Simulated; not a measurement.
# MoH5: from a guess to a relaxed structure, part 4 of 4

Where does this trial cell of MoH5 go when cell and atoms are let free?

DFT PBE, scalar-relativistic, plane waves, PAW. Earlier steps stand in the parts before.

## 8. Relaxation repeated from the relaxed cell

Input file input.yaml:

```yaml
crystal:
  lattice:
    - [-1.9511294652, 1.9511294652, 2.8504472972]
    - [1.9511294652, -1.9511294652, 2.8504472972]
    - [1.9511294652, 1.9511294652, -2.8504472972]
  atoms:
    - { symbol: H, position: [0.6703673661, 0.6703673661, 0.0] }
    - { symbol: H, position: [0.3296326339, 0.3296326339, 0.0] }
    - { symbol: H, position: [0.5, 0.5, 0.0] }
    - { symbol: H, position: [0.5, 0.0, 0.5] }
    - { symbol: H, position: [0.0, 0.5, 0.5] }
    - { symbol: Mo, position: [0.0, 0.0, 0.0], spin: 1.5 }
basis:
  ecutwfc: 420
kpoints:
  mp_grid: { grid: [14, 14, 14] }
hamiltonian:
  xc: pbe
scf:
  occupations: { method: gaussian, width: 0.1 }
output:
  forces: true
  stress: true
  eigenvalues: true
  populations: true
magnetization:
  spin_polarized: true
relax:
  adjacent_minimum: "off"
  f_tol: 0.01
  max_steps: 80
  cell: { stress_tol: 0.05 }
```

Run with:

```console
$ dft run input.yaml --threads 1 --pin off --max-ram 2560MiB --backend cpu --events-out ev --progress --plain --runs-dir out
```

Output, shortened:

```text
Warning: RAYON_NUM_THREADS=1 ignored (pool sized by the plan → 1); use --threads N
[...]
Pseudopotentials: kind: paw
Pseudopotential: H, paw, valence charge 1, recommended cutoff 420 eV (normal), H.paw
Pseudopotential: Mo, paw, valence charge 14, recommended cutoff 420 eV (normal), Mo.paw
Functional definition: PBE
[...]
Crystal: 6 atoms, lattice volume = 43.406 Å³
[...]
    - { symbol: H, position: [0.5, 0.5, 0.0] }
    - { symbol: H, position: [0.5, 0.0, 0.5] }
    - { symbol: H, position: [0.0, 0.5, 0.5] }
    - { symbol: Mo, position: [0.0, 0.0, 0.0] }
--- Löwdin populations: 6 sites ---
  site symbol       q [e]    m [muB]
     0      H      1.1230    -0.0063
     1      H      1.1230    -0.0063
     2      H      0.8714     0.0106
     3      H      1.2508    -0.0426
     4      H      1.2508    -0.0426
     5     Mo     13.3232     3.0132
  spilling = 0.003045 (of n_electrons = 19.000000)
```

It took 50 s on 1 thread of Arm Neoverse V1, shared host; peak memory 0.55 GiB.

The steps of the relaxation:

```
step  E - E(step 1) (eV/cell)  largest force component (eV/Å)  pressure (GPa)  volume (Å³)
   1                   0.0000                          0.0019            0.01        43.41
   2                   0.0000                          0.0019            0.01        43.41
```

Step 1 is the start. Step 2 repeats the geometry before it on a plane-wave basis chosen anew for that cell, so its energy need not be comparable with the rows above.

Lengths and angles in the start's conventional setting:

|  | before | after | change |
| --- | --- | --- | --- |
| a (Å) | 3.902 | 3.902 | 0.0 % |
| b (Å) | 3.902 | 3.902 | 0.0 % |
| c (Å) | 5.701 | 5.701 | 0.0 % |
| volume (Å³/atom) | 7.23 | 7.23 | 0.0 % |
| shortest distance (Å) | 0.971 | 0.971 | 0.0 % |
| space group (0.01 Å) | I4/mmm | I4/mmm | same |

Forces and stress were held to the start's 16 operations: a distortion of lower symmetry was not tested.

By site:

```csv
atom,moment in the atom's sphere (μB),Löwdin electrons
H1,0.00,1.12
H2,0.00,1.12
H3,0.00,0.87
H4,0.00,1.25
H5,0.00,1.25
Mo6,1.36,13.32
```

## 9. What came out

This closing draws on all 4 parts. Changes of volume or cell count from the first structure of part 1.

| quantity | value |
| --- | --- |
| symmetry at the end (tolerance 0.05 Å) | space group I4/mmm (No. 139) |
| conventional cell | a = 3.902 Å, b = 3.902 Å, c = 5.701 Å, α = 90.00°, β = 90.00°, γ = 90.00° |
| volume | 7.23 Å³/atom |
| energy over the elements (uncorrected; H, N, O, F and Cl as molecules) | +0.80 eV/atom |
| gap on the mesh | none (metal) |
| total moment | 2.93 μB/cell |

In words: The space group I4/mmm (No. 139) is kept, and the volume per atom shrinks by 15.6 % from the first guess. With a positive formation energy it can't be a ground state. No finished test with a distortion of lower symmetry is shown, so the end may be a saddle point. Other magnetic orders were not searched.
